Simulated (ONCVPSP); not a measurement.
# At: generating and testing an ONCV potential

Task: generate the file, and judge it by its errors in other configurations, its logarithmic derivatives, its ghosts and its cutoff.

Method: ONCVPSP 4.0.1.1 (patched build), PBE, scalar-relativistic.

## (1) Settings

Typed settings, in words:

```
element                 : astatine (At, Z = 85)
type                    : optimised norm-conserving Vanderbilt (ONCV)
frozen core             : [Xe] 4f14 5d10
valence charge          : 7
reference configuration : 6s2 6p5
partial waves           : 6s: rc 1.85 bohr, ncon 4, nbas 8, qcut 2.9 1/bohr, 2 projectors, debl 0.4 Ha; 6p: rc 2.10 bohr, ncon 4, nbas 8, qcut 4.7 1/bohr, 1 projector; d scattering state at 0.08 Ha: rc 2.05 bohr, ncon 4, nbas 7, qcut 4.2 1/bohr, 2 projectors, debl 3 Ha
local potential         : polynomial inside 1.65 bohr (lpopt 5, dvloc0 0 Ha)
core correction         : polynomial model core, fcfact 0.35
```

The outer shells as boxes (Hund's rule for the drawing; the calculation is spin-unpolarised):

```
[Xe] core
4f [↑↓][↑↓][↑↓][↑↓][↑↓][↑↓][↑↓]
5d [↑↓][↑↓][↑↓][↑↓][↑↓]
6s [↑↓]
6p [↑↓][↑↓][↑ ]
```

An earlier all-electron run gives the scale for the radii.

All-electron outer shells of the reference configuration (PBE, scalar-relativistic, ld1.x):

```json
{"shell": "5p", "level (eV)": "-116.83", "outermost node (bohr)": "0.46", "outermost maximum (bohr)": "0.82"}
{"shell": "5d", "level (eV)": "-39.62", "outermost node (bohr)": "0.49", "outermost maximum (bohr)": "0.97"}
{"shell": "6s", "level (eV)": "-19.37", "outermost node (bohr)": "0.93", "outermost maximum (bohr)": "1.70"}
{"shell": "6p", "level (eV)": "-6.67", "outermost node (bohr)": "1.07", "outermost maximum (bohr)": "2.19"}
```

## (2) Generation

At.dat reads:

```
# ATOM AND REFERENCE CONFIGURATION
# atsym  z   nc   nv     iexc    psfile
  At 85.00   13    2        4      upf
#
#   n    l    f
    1    0    2.00
    2    0    2.00
    2    1    6.00
    3    0    2.00
    3    1    6.00
    3    2   10.00
    4    0    2.00
    4    1    6.00
    4    2   10.00
    4    3   14.00
    5    0    2.00
    5    1    6.00
    5    2   10.00
    6    0    2.00
    6    1    5.00
#
# PSEUDOPOTENTIAL AND OPTIMIZATION
# lmax
    2
#
#   l,   rc,      ep,       ncon, nbas, qcut
    0    1.85    0.00    4    8    2.90
    1    2.10    0.00    4    8    4.70
    2    2.05    0.08    4    7    4.20
#
# LOCAL POTENTIAL
# lloc, lpopt,  rc(5),   dvloc0
    4    5    1.65    0.00
#
# VANDERBILT-KLEINMAN-BYLANDER PROJECTORs
# l, nproj, debl
    0    2    0.40
    1    1    3.90
    2    2    3.00
#
# MODEL CORE CHARGE
# icmod, fcfact, rcfact
    1    0.35    0.00
#
# LOG DERIVATIVE ANALYSIS
# epsh1, epsh2, depsh
   -2.00    5.00    0.02
#
# OUTPUT GRID
# rlmax, drl
    6.00    0.01
#
# TEST CONFIGURATIONS
# ncnf
    4
# nvcnf
#   n    l    f
    2
    6    0    2.00
    6    1    4.00
#
    2
    6    0    2.00
    6    1    3.00
#
    2
    6    0    2.00
    6    1    2.00
#
    2
    6    0    2.00
    6    1    1.00
#
```

The run is started by

```bash
$ oncvpsp.x < At.dat > At.out
```

What the program wrote to At.out (without the consistency checks and plot data):

```text
ONCVPSP  (Optimized Norm-Conservinng Vanderbilt PSeudopotential)
scalar-relativistic version 4.0.1.1, modified

#   n    l    f        energy (Ha)
    1    0    2.00    -3.5259078E+03
    2    0    2.00    -6.3919968E+02
    2    1    6.00    -5.4342919E+02
    3    0    2.00    -1.5595694E+02
    3    1    6.00    -1.2879705E+02
    3    2   10.00    -1.0241923E+02
    4    0    2.00    -3.6733021E+01
    4    1    6.00    -2.7841904E+01
    4    2   10.00    -1.7958940E+01
    4    3   14.00    -7.1474261E+00
    5    0    2.00    -6.8546712E+00
    5    1    6.00    -4.2933708E+00
    5    2   10.00    -1.4561450E+00
    6    0    2.00    -7.1198927E-01
    6    1    5.00    -2.4501323E-01

Reference configufation results
  iterations    24
  all-electron total energy (Ha)   -2.28679255D+04

Begin loop to  construct optimized pseudo wave functions
and semi-local pseudopoentials for all angular momenta

WARNING wellstate: negative energy specified for n= 7 l=  0
WARNING scattering state with energy  0.25000000
WARNING will be used for the first projector

   Wellstate for l =  0  n =  7
     eigenvalue =   0.2500
     asymptotic potential =   0.7500
     half-point radius =  5.0594

Calculating optimized projector #   1

 for l=   0

    Fraction of norm inside rc  0.481205
    Optimizing pswf for qcut=   2.91 a_B^-1,  ecut=   4.22 Ha
    Residual kinetic energy error=  3.34D-02 Ha

    Energy error per electron        Cutoff
         Ha          eV             Ha
         0.01000     0.27211       10.53
         0.00100     0.02721       43.27
         0.00010     0.00272       51.94
         0.00001     0.00027       68.81

Calculating optimized projector #   2

 for l=   0

    Fraction of norm inside rc  0.110596
    Optimizing pswf for qcut=   2.91 a_B^-1,  ecut=   4.22 Ha
    Residual kinetic energy error=  1.96D-02 Ha

    Energy error per electron        Cutoff
         Ha          eV             Ha
         0.01000     0.27211        5.14
         0.00100     0.02721       22.09
         0.00010     0.00272       62.10
         0.00001     0.00027       73.47

Calculating optimized projector #   1

 for l=   1

    Fraction of norm inside rc  0.318760
    Optimizing pswf for qcut=   4.71 a_B^-1,  ecut=  11.08 Ha
    Residual kinetic energy error=  1.84D-05 Ha

    Energy error per electron        Cutoff
         Ha          eV             Ha
         0.01000     0.27211        5.06
         0.00100     0.02721        8.04
         0.00010     0.00272        9.82
         0.00001     0.00027       12.44

   Wellstate for l =  2  n =  6
     eigenvalue =   0.0800
     asymptotic potential =   0.5800
     half-point radius = 13.0927

   Wellstate for l =  2  n =  8
     eigenvalue =   3.0800
     asymptotic potential =   3.5800
     half-point radius =  4.0151

Calculating optimized projector #   1

 for l=   2

    Fraction of norm inside rc  0.019084
    Optimizing pswf for qcut=   4.19 a_B^-1,  ecut=   8.78 Ha
    Residual kinetic energy error=  7.06D-03 Ha

    Energy error per electron        Cutoff
         Ha          eV             Ha
         0.01000     0.27211        7.41
         0.00100     0.02721       33.31
         0.00010     0.00272       41.68
         0.00001     0.00027       58.06

Calculating optimized projector #   2

 for l=   2

    Fraction of norm inside rc  0.145517
    Optimizing pswf for qcut=   4.19 a_B^-1,  ecut=   8.78 Ha
    Residual kinetic energy error=  2.24D-01 Ha

    Energy error per electron        Cutoff
         Ha          eV             Ha
         0.01000     0.27211       41.13
         0.00100     0.02721       54.01
         0.00010     0.00272       67.70
         0.00001     0.00027       95.65

Construct Vanderbilt / Kleinmman-Bylander projectors

B matrix Hermiticity error, ll=   0
   1   2    8.7532E-05

  Orthonormal projector coefficients  1.1422E+01  3.9136E+00

B matrix Hermiticity error, ll=   2
   1   2   -8.1480E-05

  Orthonormal projector coefficients -8.2733E+00  3.7937E+00

Model core correction analysis
  based on d2Exc/dn_idn_j

d2excae - all-electron derivatives

   -1.631080D-02   -7.668277D-03
   -8.816333D-03   -4.785370D-03

d2excps - pseudofunction derivatives with no core correction

   -2.980801D-02   -1.243695D-02
   -1.377363D-02   -6.692538D-03

rms 2nd derivative error    7.634251E-03

Polynomial model core charge

d2excps - pseudofunction derivatives with core correction

   -1.599034D-02   -7.838659D-03
   -8.986732D-03   -4.825729D-03

rms 2nd derivative error    2.014846E-04

Pseudoatom total energy  -11.263518

Diagnostic tests using Vanderbilt-Kleinman-Bylander pseudopotentials
  1 or more projectors used as specified by nproj input data

   l    rcore       rmatch      e in        delta e   norm test  slope test

   0   1.8598429   1.9163118  -0.7119893  -0.0000056   1.0000643   1.0000814
   0   1.8598429   1.9163118   0.2500000  -0.0000693   1.0026702   1.0026702

   1   2.1087925   2.1728201  -0.2450132  -0.0000003   1.0000014   0.9974154

   2   2.0589317   2.1214453   0.0800000   0.0000094   1.0007031   1.0007031
run_diag: lschvkbbe ERROR   2   3   2  60  3.07999999E+00  2.72199999E+00
   2   2.0589317   2.1214453   3.0800000  -0.3580000   0.4296486   0.7418121

 Testing for bound ghosts
   n   l    E NL Schr. Eq   E Basis Diag.   E Cutoff

   1   0       -0.711995       -0.711303     75.51

   2   1       -0.245014       -0.240701     49.62

       2                       -0.896921     59.78  WARNING - GHOST(-)

 Testing for highly-localized positive-energy ghosts
       l    <radius>/rc     E Basis Diag.   E Cutoff

       0        0.236966        0.282293     75.51  WARNING - GHOST(+)

Test configuration 0

   n   l     f        eae           eps        diff
   1   0  2.0000-3525.90782463
   2   0  2.0000 -639.19967715
   2   1  6.0000 -543.42919393
   3   0  2.0000 -155.95694327
   3   1  6.0000 -128.79705106
   3   2 10.0000 -102.41922973
   4   0  2.0000  -36.73302083
   4   1  6.0000  -27.84190442
   4   2 10.0000  -17.95893962
   4   3 14.0000   -7.14742611
   5   0  2.0000   -6.85467115
   5   1  6.0000   -4.29337083
   5   2 10.0000   -1.45614503
   6   0  2.0000   -0.71198927   -0.71199490   -5.63D-06
   6   1  5.0000   -0.24501323   -0.24501351   -2.83D-07

    Total energies and differences
      AE_ref= -2.28679255D+04  AE_tst= -2.28679255D+04  dif=  0.00D+00
      PS_ref= -1.12635179D+01  PS_tst= -1.12635179D+01  dif= -1.78D-14
      PSP excitation error=  1.78D-14

Test configuration 1

   n   l     f        eae           eps        diff
   1   0  2.0000-3526.24160314
   2   0  2.0000 -639.53243997
   2   1  6.0000 -543.76203801
   3   0  2.0000 -156.28927507
   3   1  6.0000 -129.12938795
   3   2 10.0000 -102.75155250
   4   0  2.0000  -37.06503413
   4   1  6.0000  -28.17387823
   4   2 10.0000  -18.29086013
   4   3 14.0000   -7.47928681
   5   0  2.0000   -7.18556104
   5   1  6.0000   -4.62401793
   5   2 10.0000   -1.78542572
   6   0  2.0000   -1.02410214   -1.02330092    8.01D-04
   6   1  4.0000   -0.53167626   -0.53134325    3.33D-04

    Total energies and differences
      AE_ref= -2.28679255D+04  AE_tst= -2.28675402D+04  dif=  3.85D-01
      PS_ref= -1.12635179D+01  PS_tst= -1.08781962D+01  dif=  3.85D-01
      PSP excitation error= -1.75D-05

Test configuration 2

   n   l     f        eae           eps        diff
   1   0  2.0000-3526.62044434
   2   0  2.0000 -639.90940114
   2   1  6.0000 -544.13914219
   3   0  2.0000 -156.66541261
   3   1  6.0000 -129.50553268
   3   2 10.0000 -103.12767897
   4   0  2.0000  -37.44053112
   4   1  6.0000  -28.54929243
   4   2 10.0000  -18.66616850
   4   3 14.0000   -7.85447894
   5   0  2.0000   -7.55881277
   5   1  6.0000   -4.99670700
   5   2 10.0000   -2.15545768
   6   0  2.0000   -1.36852971   -1.36712943    1.40D-03
   6   1  3.0000   -0.84792183   -0.84766978    2.52D-04

    Total energies and differences
      AE_ref= -2.28679255D+04  AE_tst= -2.28668529D+04  dif=  1.07D+00
      PS_ref= -1.12635179D+01  PS_tst= -1.01908975D+01  dif=  1.07D+00
      PSP excitation error= -1.67D-06

Test configuration 3

   n   l     f        eae           eps        diff
   1   0  2.0000-3527.03698057
   2   0  2.0000 -640.32310188
   2   1  6.0000 -544.55305339
   3   0  2.0000 -157.07784334
   3   1  6.0000 -129.91797240
   3   2 10.0000 -103.54009837
   4   0  2.0000  -37.85194815
   4   1  6.0000  -28.96057619
   4   2 10.0000  -19.07728653
   4   3 14.0000   -8.26541695
   5   0  2.0000   -7.96669666
   5   1  6.0000   -5.40363414
   5   2 10.0000   -2.55825680
   6   0  2.0000   -1.73768693   -1.73677134    9.16D-04
   6   1  2.0000   -1.18711468   -1.18858058   -1.47D-03

    Total energies and differences
      AE_ref= -2.28679255D+04  AE_tst= -2.28658376D+04  dif=  2.09D+00
      PS_ref= -1.12635179D+01  PS_tst= -9.17470424D+00  dif=  2.09D+00
      PSP excitation error= -9.09D-04

Test configuration 4

   n   l     f        eae           eps        diff
   1   0  2.0000-3527.48677924
   2   0  2.0000 -640.76903462
   2   1  6.0000 -544.99926859
   3   0  2.0000 -157.52201692
   3   1  6.0000 -130.36215655
   3   2 10.0000 -103.98426160
   4   0  2.0000  -38.29469460
   4   1  6.0000  -29.40313325
   4   2 10.0000  -19.51961236
   4   3 14.0000   -8.70749363
   5   0  2.0000   -8.40449263
   5   1  6.0000   -5.84000251
   5   2 10.0000   -2.98885017
   6   0  2.0000   -2.12686079   -2.12981163   -2.95D-03
   6   1  1.0000   -1.54513274   -1.55308987   -7.96D-03

    Total energies and differences
      AE_ref= -2.28679255D+04  AE_tst= -2.28644737D+04  dif=  3.45D+00
      PS_ref= -1.12635179D+01  PS_tst= -7.80595271D+00  dif=  3.46D+00
      PSP excitation error= -5.69D-03
```

It took 4.3 s on 1 thread of Neoverse-V1, shared host.

The projector energies used in the s channel were -0.712, 0.250 Ha; the program set a typed value aside.

All-electron and pseudo partial waves u(r) = r·R(r), from the program's wave files:

```csv
r (bohr),6p AE,6p PS,6s AE,6s PS
0.105,-0.1355,0.0008,-0.1824,0.0307
0.210,0.0669,0.0034,0.1249,0.0586
0.315,0.2118,0.0089,0.2696,0.0852
0.420,0.0539,0.0187,-0.0329,0.1162
0.525,-0.1653,0.0343,-0.3331,0.1575
0.630,-0.3028,0.0575,-0.4421,0.2103
0.735,-0.3315,0.0892,-0.3707,0.2699
0.840,-0.2739,0.1300,-0.1899,0.3304
0.945,-0.1633,0.1794,0.0331,0.3901
1.050,-0.0288,0.2363,0.2528,0.4531
1.155,0.1096,0.2986,0.4440,0.5255
1.260,0.2394,0.3639,0.5962,0.6085
1.365,0.3539,0.4293,0.7082,0.6942
1.470,0.4506,0.4920,0.7829,0.7686
1.575,0.5291,0.5491,0.8260,0.8193
1.680,0.5903,0.5985,0.8432,0.8417
1.785,0.6359,0.6385,0.8400,0.8399
1.890,0.6676,0.6682,0.8214,0.8213
1.995,0.6876,0.6876,0.7915,0.7915
2.100,0.6975,0.6975,0.7539,0.7538
2.205,0.6991,0.6991,0.7112,0.7111
2.310,0.6938,0.6938,0.6656,0.6655
2.415,0.6830,0.6830,0.6188,0.6187
2.520,0.6678,0.6678,0.5720,0.5720
2.625,0.6493,0.6493,0.5263,0.5262
2.730,0.6282,0.6282,0.4822,0.4821
```

Densities times 4π (e/bohr³); a dash where the program caps the true core:

```csv
r (bohr),pseudo valence,true core,model core
0.105,0.1714,–,11.41
0.315,0.1503,–,11.3
0.525,0.2014,–,10.76
0.735,0.3432,–,9.533
0.945,0.521,–,7.66
1.155,0.7483,11.39,5.451
1.365,1.012,4.821,3.35
1.575,1.149,1.923,1.737
1.785,1.082,0.7702,0.7649
1.995,0.9088,0.3123,0.3123
2.205,0.7106,0.1283,0.1283
2.415,0.5312,0.05328,0.05328
2.625,0.3863,0.02235,0.02235
```

## (3) Transferability, from the output's test configurations

Energies count from the reference configuration 6s2 6p5; the error is all-electron less pseudo.

```csv
valence configuration,charge,ΔE all-electron (eV),error AE − PS (meV)
6s2 6p4,+1,10.485,-0.5
6s2 6p3,+2,29.187,0.0
6s2 6p2,+3,56.815,-25
6s2 6p1,+4,93.930,-155
```

## (4) Logarithmic derivatives

Taken from the files of the generation run. The phase is arctan(r·R′/R) of the radial function R, unwrapped, with energies in Ha. A pole is an energy at which the radial function vanishes at the test radius. The pseudo phase is shifted by a multiple of π to meet the all-electron one at the reference energy. Levels narrower than the energy grid can be missing from the poles. The last column is the largest difference on the grid between −0.5 and +0.5 Ha.

| channel | radius (bohr) | reference (Ha) | poles AE | poles PS | window around the reference with phases within 0.05 rad (Ha) | largest difference near zero (rad) |
| --- | --- | --- | --- | --- | --- | --- |
| s | 1.88 | -0.71 | 1.53 | 0.28, 1.53 | below 0.3 | 3.142 |
| p | 2.13 | -0.25 | 1.80 | 0.31, 2.05 | below 0.2 | 2.397 |
| d | 2.08 | 0.08 | -1.30, 4.05 | -0.82, 4.09 | above -0.6 | 0.016 |

Phases (rad) along the scan:

```csv
E (Ha),s AE,s PS,p AE,p PS
-1.98,0.770,0.768,1.170,1.152
-1.62,0.388,0.386,1.076,1.055
-1.26,-0.241,-0.242,0.910,0.883
-0.90,-0.803,-0.803,0.565,0.532
-0.54,-1.113,-1.113,-0.143,-0.159
-0.18,-1.280,-1.280,-0.838,-0.838
0.18,-1.383,-1.383,-1.174,-1.226
0.54,-1.452,-4.593,-1.339,-4.394
0.90,-1.503,-4.644,-1.435,-4.534
1.26,-1.544,-4.685,-1.500,-4.608
1.62,-1.579,-4.720,-1.549,-4.661
1.98,-1.611,-4.752,-1.591,-4.704
2.34,-1.642,-4.783,-1.630,-4.743
2.70,-1.674,-4.815,-1.670,-4.781
3.06,-1.709,-4.851,-1.716,-4.824
3.42,-1.751,-4.894,-1.776,-4.878
3.78,-1.804,-4.952,-1.865,-4.958
4.14,-1.878,-5.037,-2.027,-5.104
4.50,-1.995,-5.185,-2.408,-5.481
4.86,-2.208,-5.501,-3.333,-6.569
```

## (5) Convergence and ghost test

From the same output: the cutoffs (Ha) at which the residual kinetic energy of the hardest occupied pseudo-wave falls to 1 and 0.1 mHa per electron are 43 Ha and 52 Ha.

The program's own ghost test: GHOST(-) flagged for d at -24.4 eV; GHOST(+) flagged for s at 7.7 eV.

Cutoff (Ha) at which the first wave of each channel reaches a given error (Ha per electron):

```csv
error,s,p,d
1.0e-02,10.5,5.1,7.4
3.2e-03,26.1,6.6,16.4
1.0e-03,43.3,8.0,33.3
3.2e-04,48.2,8.9,37.9
1.0e-04,51.9,9.8,41.7
3.2e-05,56.0,11.0,46.8
1.0e-05,68.8,12.4,58.1
```

## (6) What came out

| quantity | value |
| --- | --- |
| cutoffs for 1 and 0.1 mHa per electron, occupied waves | 43 Ha and 52 Ha |
| bound ghosts | d at -24.41 eV |
| GHOST(+) flags | s at 8 eV |
| largest test error (AE − PS) | -155 meV, for 6s2 6p1 |
| largest phase difference near zero energy, channels read | 3.142 rad |
| rms error of d²Exc/dn², without and with the model core | 7.63 and 0.20 mHa |
| projector energies reset by the program | s: -0.712, 0.250 Ha |

What this shows: A bound ghost (d) makes it unfit for use: electrons can fall into a state that the atom doesn't have. By total energies transferability is fair for so large an energy: the largest error is 155 meV on 93.9 eV, for 6s2 6p1. That test lies far up in energy; among those under 40 eV, nearer to bonding, the largest error is 0.5 meV. By its cutoff, 43 Ha for the looser tolerance, it is hard. At the looser tolerance the 6s wave is the slowest; 6p needs 8 Ha. Of the channels read, s scatters worst near zero energy, by up to 3.14 rad. A step near π is an extra or missing state, not a misfit of shape. The pseudo curves have poles with no partner nearby in the atom's: s at 0.28 Ha, p at 0.31 Ha. At positive energy that is a spurious or a displaced resonance. The program also flags highly localised states, GHOST(+) (s).
